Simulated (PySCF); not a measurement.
# CdO⁺: the SCF solver's settings, part 4 of 4

PySCF 2.14.0; each run moves one setting of the base script, with the edits that it forces. The steps go on from the part before.

### Step 6. DIIS space 20

Variant 4 changes DIIS space: default → 20.

Contents of input.py:

```python
from pyscf import gto, scf, mcscf

mol = gto.M(
    atom='Cd 0 0 0; O 0 0 1.953',
    basis='def2-svpd',
    ecp={'Cd': 'def2-svpd'},
    charge=1,
    spin=1,
    verbose=4,
)
mf = scf.ROHF(mol)
mf.diis_space = 20
mf.kernel()
mc = mcscf.CASCI(mf, 8, 7)
mc.kernel()
mc.analyze()
mf.dip_moment()
print('orbital energies (hartree):', mf.mo_energy[..., max(0, mol.nelec[1]-3):mol.nelec[0]+3].round(4))
```

On the command line:

```console
$ OMP_NUM_THREADS=1 python input.py
```

Output:

```text
[... 27 set-up lines left out, the same as in an earlier log ...]
diis_space = 20
[... 8 set-up lines left out, the same as in an earlier log ...]
init E= -226.674763244844
  HOMO = -0.817232912026028  LUMO = -0.72576940207189  gap/eV = 2.48885
cycle= 1 E= -240.886730968944  delta_E= -14.2  |g|= 1.36  |ddm|= 2.29
  HOMO = -0.645430464490755  LUMO = -0.242711963851786  gap/eV = 10.95853
cycle= 2 E= -241.039591622569  delta_E= -0.153  |g|= 0.97  |ddm|= 1.75
  HOMO = -0.379856020797174  LUMO = -0.277849034162585  gap/eV = 2.77575
cycle= 3 E= -241.252856684659  delta_E= -0.213  |g|= 0.154  |ddm|= 0.645
  HOMO = -0.454480252883975  LUMO = -0.281324060987878  gap/eV = 4.71182
cycle= 4 E= -241.262363219695  delta_E= -0.00951  |g|= 0.0812  |ddm|= 0.186
  HOMO = -0.419461522327062  LUMO = -0.278723922608883  gap/eV = 3.82967
cycle= 5 E= -241.264305217301  delta_E= -0.00194  |g|= 0.0269  |ddm|= 0.0507
  HOMO = -0.407022602344238  LUMO = -0.280144389685343  gap/eV = 3.45253
cycle= 6 E= -241.265010613883  delta_E= -0.000705  |g|= 0.00826  |ddm|= 0.0577
  HOMO = -0.404929792180596  LUMO = -0.281047446832005  gap/eV = 3.37101
cycle= 7 E= -241.265082784495  delta_E= -7.22e-05  |g|= 0.00501  |ddm|= 0.0295
  HOMO = -0.404483301027323  LUMO = -0.281371992290993  gap/eV = 3.35003
cycle= 8 E= -241.265123335854  delta_E= -4.06e-05  |g|= 0.000766  |ddm|= 0.0168
  HOMO = -0.404273359266689  LUMO = -0.281401210456995  gap/eV = 3.34352
cycle= 9 E= -241.265123863987  delta_E= -5.28e-07  |g|= 0.000189  |ddm|= 0.00219
  HOMO = -0.404263846854779  LUMO = -0.281418535656002  gap/eV = 3.34279
cycle= 10 E= -241.265123889541  delta_E= -2.56e-08  |g|= 4.55e-05  |ddm|= 0.00045
  HOMO = -0.404275814710793  LUMO = -0.281418891343137  gap/eV = 3.34311
cycle= 11 E= -241.265123891287  delta_E= -1.75e-09  |g|= 1.1e-05  |ddm|= 0.000187
  HOMO = -0.404273710521618  LUMO = -0.281418791737909  gap/eV = 3.34305
cycle= 12 E= -241.26512389138  delta_E= -9.27e-11  |g|= 2.98e-06  |ddm|= 4.15e-05
  HOMO = -0.404272405609898  LUMO = -0.281418668076572  gap/eV = 3.34302
Extra cycle  E= -241.265123891385  delta_E= -5.34e-12  |g|= 1.19e-06  |ddm|= 9.7e-06
converged SCF energy = -241.265123891385

******** <class 'pyscf.mcscf.casci.CASCI'> ********
CAS (4e+3e, 8o), ncore = 10, nvir = 39
natorb = False
canonicalization = True
sorting_mo_energy = False
******** <class 'pyscf.fci.direct_spin1.FCISolver'> ********
max. cycles = 200
conv_tol = 1e-08
davidson only = False
linear dependence = 1e-12
level shift = 0.001
max iter space = 12
nroots = 1
pspace_size = 400
spin = None
Density matrix diagonal elements [1.99959958e+00 1.99549975e+00 1.96724176e+00 9.99334094e-01
 2.93498583e-02 1.05156470e-03 4.40142422e-03 3.52196111e-03]
CASCI converged
CASCI E = -241.274203497797  E(CI) = -15.6059247228361  S^2 = 0.7500000
Natural occ [1.99964012e+00 1.99572705e+00 1.97204242e+00 9.99348639e-01
 2.78785801e-02 4.17412080e-03 1.03702005e-03 1.52040476e-04]
Natural orbital (expansion on meta-Lowdin AOs) in CAS space
               #1        #2        #3        #4        #5
0 Cd 4s          0.00239   0.00000   0.01374  -0.00000  -0.01515
0 Cd 5s          0.10784   0.00000   0.43045  -0.00000  -0.85569
0 Cd 6s         -0.01313  -0.00000  -0.05829   0.00000  -0.10364
0 Cd 7s         -0.01879  -0.00000  -0.05168   0.00000  -0.01941
0 Cd 8s         -0.00876   0.00000   0.04645  -0.00000  -0.01985
0 Cd 4px         0.01920   0.00000   0.01827  -0.00000   0.04339
0 Cd 4py        -0.00000  -0.00123  -0.00000  -0.02733   0.00000
0 Cd 4pz         0.00000  -0.03636   0.00000   0.00093  -0.00000
0 Cd 5px         0.02312   0.00000   0.03730  -0.00000   0.05626
0 Cd 5py         0.00000   0.00016   0.00000   0.00203  -0.00000
0 Cd 5pz        -0.00000   0.00479  -0.00000  -0.00007   0.00000
0 Cd 6px        -0.03203   0.00000  -0.01906  -0.00000  -0.13288
0 Cd 6py        -0.00000  -0.00248  -0.00000  -0.03083   0.00000
0 Cd 6pz        -0.00000   0.07315  -0.00000  -0.00104   0.00000
0 Cd 7px         0.11918   0.00000   0.07761  -0.00000   0.02348
0 Cd 7py         0.00000   0.00075  -0.00000   0.01715   0.00000
0 Cd 7pz        -0.00000   0.02215   0.00000  -0.00058  -0.00000
0 Cd 4dxy       -0.00000   0.16261  -0.00000  -0.00372  -0.00000
0 Cd 4dyz        0.87010  -0.00000   0.12816  -0.00000   0.15134
0 Cd 4dz^2      -0.00000  -0.00551  -0.00000  -0.10984  -0.00000
0 Cd 4dxz        0.04686  -0.00000   0.00141  -0.00000  -0.00213
0 Cd 4dx2-y2    -0.00361   0.00000  -0.00005   0.00000   0.00007
0 Cd 5dxy        0.00000  -0.04418   0.00000   0.00102  -0.00000
0 Cd 5dyz        0.36709   0.00000   0.07022  -0.00000   0.06921
0 Cd 5dz^2       0.00000   0.00150   0.00000   0.03015  -0.00000
0 Cd 5dxz       -0.02477  -0.00000   0.00089   0.00000  -0.00113
0 Cd 5dx2-y2     0.00012   0.00000   0.00010  -0.00000  -0.00014
0 Cd 4f-3        0.00000  -0.00000  -0.00000   0.00000   0.00000
0 Cd 4f-2        0.00002   0.00000   0.00001  -0.00000  -0.00001
0 Cd 4f-1       -0.00000   0.00772  -0.00000  -0.00022  -0.00000
0 Cd 4f+0       -0.01377   0.00000  -0.00915   0.00000  -0.00465
0 Cd 4f+1        0.00000   0.00026   0.00000   0.00651   0.00000
0 Cd 4f+2       -0.00030   0.00000  -0.00015   0.00000   0.00019
0 Cd 4f+3       -0.00000  -0.00000   0.00000  -0.00000  -0.00000
1 O 1s           0.00031   0.00000  -0.00029   0.00000  -0.00102
1 O 2s          -0.13779   0.00000   0.15737  -0.00000  -0.11374
1 O 3s           0.06904   0.00000   0.01590   0.00000  -0.12530
1 O 4s          -0.04894   0.00000   0.00953   0.00000   0.03122
1 O 2px          0.00000   0.03319   0.00000   0.99080   0.00000
1 O 2py         -0.00000   0.97973  -0.00000  -0.03356  -0.00000
1 O 2pz         -0.19953   0.00000   0.86392  -0.00000   0.39585
1 O 3px          0.00000   0.00130   0.00000  -0.00592  -0.00000
1 O 3py         -0.00000   0.03834  -0.00000   0.00020   0.00000
1 O 3pz          0.00225   0.00000   0.03871  -0.00000   0.12162
1 O 4px         -0.00000  -0.00045   0.00000  -0.02124  -0.00000
1 O 4py          0.00000  -0.01329  -0.00000   0.00072   0.00000
1 O 4pz          0.09761  -0.00000  -0.02759   0.00000  -0.02939
1 O 3dxy        -0.00003  -0.00000  -0.00000  -0.00000  -0.00007
1 O 3dyz         0.00000  -0.03206   0.00000   0.00111  -0.00000
1 O 3dz^2        0.02622  -0.00000  -0.04229   0.00000  -0.03291
1 O 3dxz        -0.00000  -0.00109  -0.00000  -0.03279   0.00000
1 O 3dx2-y2      0.00249  -0.00000   0.00003   0.00000   0.00103
1 O 4dxy        -0.00003   0.00000   0.00005  -0.00000  -0.00017
1 O 4dyz         0.00000  -0.02602   0.00000   0.00082  -0.00000
1 O 4dz^2       -0.02399  -0.00000  -0.03504   0.00000  -0.04505
1 O 4dxz        -0.00000  -0.00088  -0.00000  -0.02427   0.00000
1 O 4dx2-y2      0.00462  -0.00000  -0.00074   0.00000   0.00242
               #6        #7        #8
0 Cd 4s          0.00000  -0.00000   0.00133
0 Cd 5s          0.00000  -0.00000   0.05565
0 Cd 6s          0.00000  -0.00000  -0.02868
0 Cd 7s          0.00000   0.00000  -0.05751
0 Cd 8s         -0.00000  -0.00000   0.01378
0 Cd 4px         0.00000   0.00000  -0.02660
0 Cd 4py        -0.00432  -0.12878  -0.00000
0 Cd 4pz        -0.12755   0.00436   0.00000
0 Cd 5px        -0.00000  -0.00000   0.06430
0 Cd 5py         0.00463   0.13597   0.00000
0 Cd 5pz         0.13674  -0.00461  -0.00000
0 Cd 6px        -0.00000   0.00000  -0.22546
0 Cd 6py        -0.03088  -0.91400  -0.00000
0 Cd 6pz         0.91166  -0.03096  -0.00000
0 Cd 7px         0.00000   0.00000  -0.90748
0 Cd 7py        -0.00641  -0.18891  -0.00000
0 Cd 7pz        -0.18937   0.00640   0.00000
0 Cd 4dxy       -0.08479   0.00255   0.00000
0 Cd 4dyz       -0.00000  -0.00000   0.16252
0 Cd 4dz^2       0.00287   0.07536   0.00000
0 Cd 4dxz       -0.00000  -0.00000  -0.00132
0 Cd 4dx2-y2     0.00000   0.00000   0.00001
0 Cd 5dxy       -0.09208   0.00320   0.00000
0 Cd 5dyz        0.00000   0.00000  -0.10007
0 Cd 5dz^2       0.00312   0.09454   0.00000
0 Cd 5dxz       -0.00000  -0.00000  -0.00124
0 Cd 5dx2-y2     0.00000  -0.00000  -0.00013
0 Cd 4f-3        0.00003  -0.00000  -0.00000
0 Cd 4f-2       -0.00000  -0.00000  -0.00001
0 Cd 4f-1       -0.00630   0.00021   0.00000
0 Cd 4f+0       -0.00000   0.00000  -0.00306
0 Cd 4f+1       -0.00021  -0.00613  -0.00000
0 Cd 4f+2       -0.00000   0.00000   0.00015
0 Cd 4f+3        0.00000   0.00003   0.00000
1 O 1s          -0.00000  -0.00000  -0.00044
1 O 2s          -0.00000  -0.00000   0.00351
1 O 3s           0.00000  -0.00000   0.03472
1 O 4s           0.00000  -0.00000   0.26663
1 O 2px         -0.00234  -0.02596  -0.00000
1 O 2py         -0.06903   0.00088   0.00000
1 O 2pz         -0.00000  -0.00000   0.01657
1 O 3px          0.00433   0.12704   0.00000
1 O 3py          0.12772  -0.00430  -0.00000
1 O 3pz          0.00000   0.00000   0.01635
1 O 4px          0.00542   0.16210   0.00000
1 O 4py          0.16004  -0.00549  -0.00000
1 O 4pz          0.00000  -0.00000   0.01568
1 O 3dxy        -0.00000   0.00000  -0.00014
1 O 3dyz        -0.07575   0.00259   0.00000
1 O 3dz^2        0.00000   0.00000  -0.02288
1 O 3dxz        -0.00257  -0.07651  -0.00000
1 O 3dx2-y2      0.00000  -0.00000   0.00209
1 O 4dxy        -0.00000   0.00000  -0.00030
1 O 4dyz        -0.16959   0.00578   0.00000
1 O 4dz^2        0.00000   0.00000  -0.05745
1 O 4dxz        -0.00574  -0.17058  -0.00000
1 O 4dx2-y2      0.00000  -0.00000   0.00438
<mo_coeff-mcscf|mo_coeff-hf>  1      1        0.99999999
<mo_coeff-mcscf|mo_coeff-hf>  2      2        0.99999584
<mo_coeff-mcscf|mo_coeff-hf>  3      3        0.99999880
<mo_coeff-mcscf|mo_coeff-hf>  4      5        0.99999540
<mo_coeff-mcscf|mo_coeff-hf>  5      4        0.99999878
<mo_coeff-mcscf|mo_coeff-hf>  6      6        0.99999867
<mo_coeff-mcscf|mo_coeff-hf>  7      7        0.99999878
<mo_coeff-mcscf|mo_coeff-hf>  8      10       0.99999880
<mo_coeff-mcscf|mo_coeff-hf>  9      8        0.99999912
<mo_coeff-mcscf|mo_coeff-hf>  10     9        1.00000000
<mo_coeff-mcscf|mo_coeff-hf>  11     11       1.00000000
<mo_coeff-mcscf|mo_coeff-hf>  12     12       1.00000000
<mo_coeff-mcscf|mo_coeff-hf>  13     13       1.00000000
<mo_coeff-mcscf|mo_coeff-hf>  14     14       1.00000000
<mo_coeff-mcscf|mo_coeff-hf>  15     15       1.00000000
<mo_coeff-mcscf|mo_coeff-hf>  16     16       1.00000000
<mo_coeff-mcscf|mo_coeff-hf>  17     17       1.00000000
<mo_coeff-mcscf|mo_coeff-hf>  18     18       1.00000000
<mo_coeff-mcscf|mo_coeff-hf>  19     19       0.99925534
<mo_coeff-mcscf|mo_coeff-hf>  20     20       0.99706325
<mo_coeff-mcscf|mo_coeff-hf>  21     21       0.99817538
<mo_coeff-mcscf|mo_coeff-hf>  22     23       0.99901346
<mo_coeff-mcscf|mo_coeff-hf>  23     22       0.99709247
<mo_coeff-mcscf|mo_coeff-hf>  24     24       0.99820112
<mo_coeff-mcscf|mo_coeff-hf>  25     25       0.99838194
<mo_coeff-mcscf|mo_coeff-hf>  26     26       0.99863259
<mo_coeff-mcscf|mo_coeff-hf>  27     27       0.99820803
<mo_coeff-mcscf|mo_coeff-hf>  28     28       0.99820600
<mo_coeff-mcscf|mo_coeff-hf>  29     29       0.99931492
<mo_coeff-mcscf|mo_coeff-hf>  30     30       0.99931705
<mo_coeff-mcscf|mo_coeff-hf>  31     31       0.99820198
<mo_coeff-mcscf|mo_coeff-hf>  32     32       0.99820791
<mo_coeff-mcscf|mo_coeff-hf>  33     33       0.99552693
<mo_coeff-mcscf|mo_coeff-hf>  34     34       0.99937808
<mo_coeff-mcscf|mo_coeff-hf>  35     35       0.99938332
<mo_coeff-mcscf|mo_coeff-hf>  36     36       0.99521524
<mo_coeff-mcscf|mo_coeff-hf>  37     37       0.99910350
<mo_coeff-mcscf|mo_coeff-hf>  38     38       0.99910899
<mo_coeff-mcscf|mo_coeff-hf>  39     39       0.99898311
<mo_coeff-mcscf|mo_coeff-hf>  40     40       0.99992107
<mo_coeff-mcscf|mo_coeff-hf>  41     41       0.99991009
<mo_coeff-mcscf|mo_coeff-hf>  42     42       0.99994011
<mo_coeff-mcscf|mo_coeff-hf>  43     43       0.99988634
<mo_coeff-mcscf|mo_coeff-hf>  44     44       0.99999572
<mo_coeff-mcscf|mo_coeff-hf>  45     45       0.99999919
<mo_coeff-mcscf|mo_coeff-hf>  46     46       0.99999933
<mo_coeff-mcscf|mo_coeff-hf>  47     47       0.99953434
<mo_coeff-mcscf|mo_coeff-hf>  48     48       0.99955111
<mo_coeff-mcscf|mo_coeff-hf>  49     49       0.99977184
<mo_coeff-mcscf|mo_coeff-hf>  50     50       0.99983650
<mo_coeff-mcscf|mo_coeff-hf>  51     51       0.99788990
<mo_coeff-mcscf|mo_coeff-hf>  52     53       0.99954905
<mo_coeff-mcscf|mo_coeff-hf>  53     52       0.99940910
<mo_coeff-mcscf|mo_coeff-hf>  54     54       0.99977191
<mo_coeff-mcscf|mo_coeff-hf>  55     55       0.99983641
<mo_coeff-mcscf|mo_coeff-hf>  56     56       0.99801589
<mo_coeff-mcscf|mo_coeff-hf>  57     57       1.00000000
** Largest CI components **
  [alpha occ-orbitals] [beta occ-orbitals]            CI coefficient
  [0 1 2 3]            [0 1 2]                         0.986956606300
 ** Mulliken pop on meta-lowdin orthogonal AOs  **
 ** Mulliken pop  **
pop of  0 Cd 4s           1.81794
pop of  0 Cd 5s           0.46512
pop of  0 Cd 6s           0.01024
pop of  0 Cd 7s           0.06296
pop of  0 Cd 8s           0.11258
pop of  0 Cd 4px          1.98007
pop of  0 Cd 4py          1.72237
pop of  0 Cd 4pz          1.72472
pop of  0 Cd 5px          0.00712
pop of  0 Cd 5py          0.13517
pop of  0 Cd 5pz          0.13515
pop of  0 Cd 6px          0.00948
pop of  0 Cd 6py          0.04108
pop of  0 Cd 6pz          0.05351
pop of  0 Cd 7px          0.04469
pop of  0 Cd 7py          0.10666
pop of  0 Cd 7pz          0.10733
pop of  0 Cd 4dxy         1.58439
pop of  0 Cd 4dyz         1.57703
pop of  0 Cd 4dz^2        1.56644
pop of  0 Cd 4dxz         1.55192
pop of  0 Cd 4dx2-y2      1.99748
pop of  0 Cd 5dxy         0.34136
pop of  0 Cd 5dyz         0.29083
pop of  0 Cd 5dz^2        0.34316
pop of  0 Cd 5dxz         0.43476
pop of  0 Cd 5dx2-y2      0.00238
pop of  0 Cd 4f-3         0.00000
pop of  0 Cd 4f-2         0.00006
pop of  0 Cd 4f-1         0.00033
pop of  0 Cd 4f+0         0.00057
pop of  0 Cd 4f+1         0.00026
pop of  0 Cd 4f+2         0.00007
pop of  0 Cd 4f+3         0.00000
pop of  1 O 1s            1.99999
pop of  1 O 2s            1.96439
pop of  1 O 3s            0.01685
pop of  1 O 4s            0.01010
pop of  1 O 2px           1.00669
pop of  1 O 2py           1.96790
pop of  1 O 2pz           1.58143
pop of  1 O 3px           0.02163
pop of  1 O 3py           0.02407
pop of  1 O 3pz           0.01073
pop of  1 O 4px           0.00290
pop of  1 O 4py           0.00299
pop of  1 O 4pz           0.02447
pop of  1 O 3dxy          0.00001
pop of  1 O 3dyz          0.01888
pop of  1 O 3dz^2         0.00636
pop of  1 O 3dxz          0.01765
pop of  1 O 3dx2-y2       0.00246
pop of  1 O 4dxy          0.00007
pop of  1 O 4dyz          0.03812
pop of  1 O 4dz^2         0.00674
pop of  1 O 4dxz          0.03752
pop of  1 O 4dx2-y2       0.01081
 ** Mulliken atomic charges  **
charge of    0Cd =      1.77276
charge of    1O =     -0.77276
Mulliken spin population analysis on meta-Lowdin AOs:
 ** Mulliken pop on meta-lowdin orthogonal AOs  **
 ** Mulliken pop  **
pop of  0 Cd 4s          -0.00003
pop of  0 Cd 5s          -0.04970
pop of  0 Cd 6s           0.00090
pop of  0 Cd 7s           0.00012
pop of  0 Cd 8s          -0.00013
pop of  0 Cd 4px          0.00013
pop of  0 Cd 4py          0.00076
pop of  0 Cd 4pz         -0.00016
pop of  0 Cd 5px          0.00030
pop of  0 Cd 5py          0.00002
pop of  0 Cd 5pz         -0.00003
pop of  0 Cd 6px          0.00040
pop of  0 Cd 6py          0.00167
pop of  0 Cd 6pz         -0.00241
pop of  0 Cd 7px          0.00113
pop of  0 Cd 7py          0.00032
pop of  0 Cd 7pz          0.00014
pop of  0 Cd 4dxy         0.00051
pop of  0 Cd 4dyz         0.00383
pop of  0 Cd 4dz^2        0.01193
pop of  0 Cd 4dxz        -0.00000
pop of  0 Cd 4dx2-y2     -0.00000
pop of  0 Cd 5dxy        -0.00014
pop of  0 Cd 5dyz         0.00095
pop of  0 Cd 5dz^2        0.00091
pop of  0 Cd 5dxz         0.00000
pop of  0 Cd 5dx2-y2     -0.00000
pop of  0 Cd 4f-3         0.00000
pop of  0 Cd 4f-2        -0.00000
pop of  0 Cd 4f-1         0.00000
pop of  0 Cd 4f+0         0.00001
pop of  0 Cd 4f+1         0.00004
pop of  0 Cd 4f+2        -0.00000
pop of  0 Cd 4f+3         0.00000
pop of  1 O 1s            0.00000
pop of  1 O 2s           -0.00227
pop of  1 O 3s           -0.00029
pop of  1 O 4s           -0.00002
pop of  1 O 2px           0.97151
pop of  1 O 2py           0.00419
pop of  1 O 2pz           0.05228
pop of  1 O 3px           0.00005
pop of  1 O 3py          -0.00017
pop of  1 O 3pz           0.00072
pop of  1 O 4px           0.00046
pop of  1 O 4py           0.00007
pop of  1 O 4pz           0.00011
pop of  1 O 3dxy          0.00000
pop of  1 O 3dyz         -0.00008
pop of  1 O 3dz^2         0.00019
pop of  1 O 3dxz          0.00107
pop of  1 O 3dx2-y2       0.00000
pop of  1 O 4dxy         -0.00000
pop of  1 O 4dyz         -0.00016
pop of  1 O 4dz^2         0.00022
pop of  1 O 4dxz          0.00061
pop of  1 O 4dx2-y2      -0.00000
 ** Mulliken atomic charges  **
charge of    0Cd =     20.02852
charge of    1O =      6.97148
spop of 0 Cd 4s        -0.00003
spop of 0 Cd 5s        -0.04970
spop of 0 Cd 6s         0.00090
spop of 0 Cd 7s         0.00012
spop of 0 Cd 8s        -0.00013
spop of 0 Cd 4px        0.00013
spop of 0 Cd 4py        0.00076
spop of 0 Cd 4pz       -0.00016
spop of 0 Cd 5px        0.00030
spop of 0 Cd 5py        0.00002
spop of 0 Cd 5pz       -0.00003
spop of 0 Cd 6px        0.00040
spop of 0 Cd 6py        0.00167
spop of 0 Cd 6pz       -0.00241
spop of 0 Cd 7px        0.00113
spop of 0 Cd 7py        0.00032
spop of 0 Cd 7pz        0.00014
spop of 0 Cd 4dxy       0.00051
spop of 0 Cd 4dyz       0.00383
spop of 0 Cd 4dz^2      0.01193
spop of 0 Cd 4dxz      -0.00000
spop of 0 Cd 4dx2-y2   -0.00000
spop of 0 Cd 5dxy      -0.00014
spop of 0 Cd 5dyz       0.00095
spop of 0 Cd 5dz^2      0.00091
spop of 0 Cd 5dxz       0.00000
spop of 0 Cd 5dx2-y2   -0.00000
spop of 0 Cd 4f-3       0.00000
spop of 0 Cd 4f-2      -0.00000
spop of 0 Cd 4f-1       0.00000
spop of 0 Cd 4f+0       0.00001
spop of 0 Cd 4f+1       0.00004
spop of 0 Cd 4f+2      -0.00000
spop of 0 Cd 4f+3       0.00000
spop of 1 O 1s          0.00000
spop of 1 O 2s         -0.00227
spop of 1 O 3s         -0.00029
spop of 1 O 4s         -0.00002
spop of 1 O 2px         0.97151
spop of 1 O 2py         0.00419
spop of 1 O 2pz         0.05228
spop of 1 O 3px         0.00005
spop of 1 O 3py        -0.00017
spop of 1 O 3pz         0.00072
spop of 1 O 4px         0.00046
spop of 1 O 4py         0.00007
spop of 1 O 4pz         0.00011
spop of 1 O 3dxy        0.00000
spop of 1 O 3dyz       -0.00008
spop of 1 O 3dz^2       0.00019
spop of 1 O 3dxz        0.00107
spop of 1 O 3dx2-y2     0.00000
spop of 1 O 4dxy       -0.00000
spop of 1 O 4dyz       -0.00016
spop of 1 O 4dz^2       0.00022
spop of 1 O 4dxz        0.00061
spop of 1 O 4dx2-y2    -0.00000
Mulliken atomic spins:
spin of  0Cd =     -0.02852
spin of  1O =      1.02852

WARN: System has nonzero charge 1; the dipole moment is origin-dependent.
Location of origin: [0. 0. 0.]

Dipole moment(X, Y, Z, Debye):  0.00000, -0.00000, -5.01249
orbital energies (hartree): [-1.0649 -0.6837 -0.6796 -0.4043 -0.2814 -0.1455 -0.144 ]
```

Wall time 1.4 s (1 thread of Arm Neoverse V1, shared host).

Result: E(SCF) = -241.265124 Eh (no change), 12 cycles, E(CAS) − E(SCF) = -0.00908 Eh.

Natural occupations of the active orbitals: 2.00, 2.00, 1.97, 1.00, 0.03, 0.00, 0.00, 0.00. All lie within 0.1 of a whole number.

### Step 7. All runs together

What follows sums up all 4 parts.

| run | E(SCF) (hartree) | from base (eV) | cycles | after the SCF |
| --- | --- | --- | --- | --- |
| base | -241.265124 | 0 | 12 | CASCI correlation -0.247 eV |
| convergence threshold 1e-11 hartree | -241.265124 | 0.0000 | 13 | CASCI correlation -0.247 eV |
| smearing width 0.2 hartree (poor choice) | -239.765190 | not comparable | 16 | n/a |
| point-group symmetry on | -241.207929 | +1.5564 | 14 | CASCI correlation -0.136 eV |
| DIIS space 20 | -241.265124 | 0.0000 | 12 | CASCI correlation -0.247 eV |

Wall time on 1 thread of Arm Neoverse V1, shared host, start-up included: base 1.6 s; convergence threshold 1e-11 hartree 1.5 s; smearing width 0.2 hartree (poor choice) 1.1 s; point-group symmetry on 1.5 s; DIIS space 20 1.4 s.

Distance from each run's final energy (log10 hartree) by cycle:

| run | cycle 1 | cycle 2 | cycle 3 | cycle 5 | cycle 8 | cycle 12 |
| --- | --- | --- | --- | --- | --- | --- |
| base | -0.4 | -0.6 | -1.9 | -3.1 | -6.3 | < -11 |
| convergence threshold 1e-11 hartree | -0.4 | -0.6 | -1.9 | -3.1 | -6.3 | < -11 |
| smearing width 0.2 hartree (poor choice) | -0.4 | 0.7 | -1.1 | -2.5 | -3.7 | -6.5 |
| point-group symmetry on | -0.5 | -0.2 | -1.5 | -2.3 | -5.2 | -8.5 |
| DIIS space 20 | -0.4 | -0.6 | -1.9 | -3.1 | -6.3 | < -11 |

The SCF energy stays the same, to the digits that matter, with convergence threshold 1e-11 hartree or DIIS space 20. With point-group symmetry on the SCF ends in another solution, 1.56 eV higher: the path to self-consistency decides the state here. Rows marked «poor choice» come from settings spoiled on purpose.
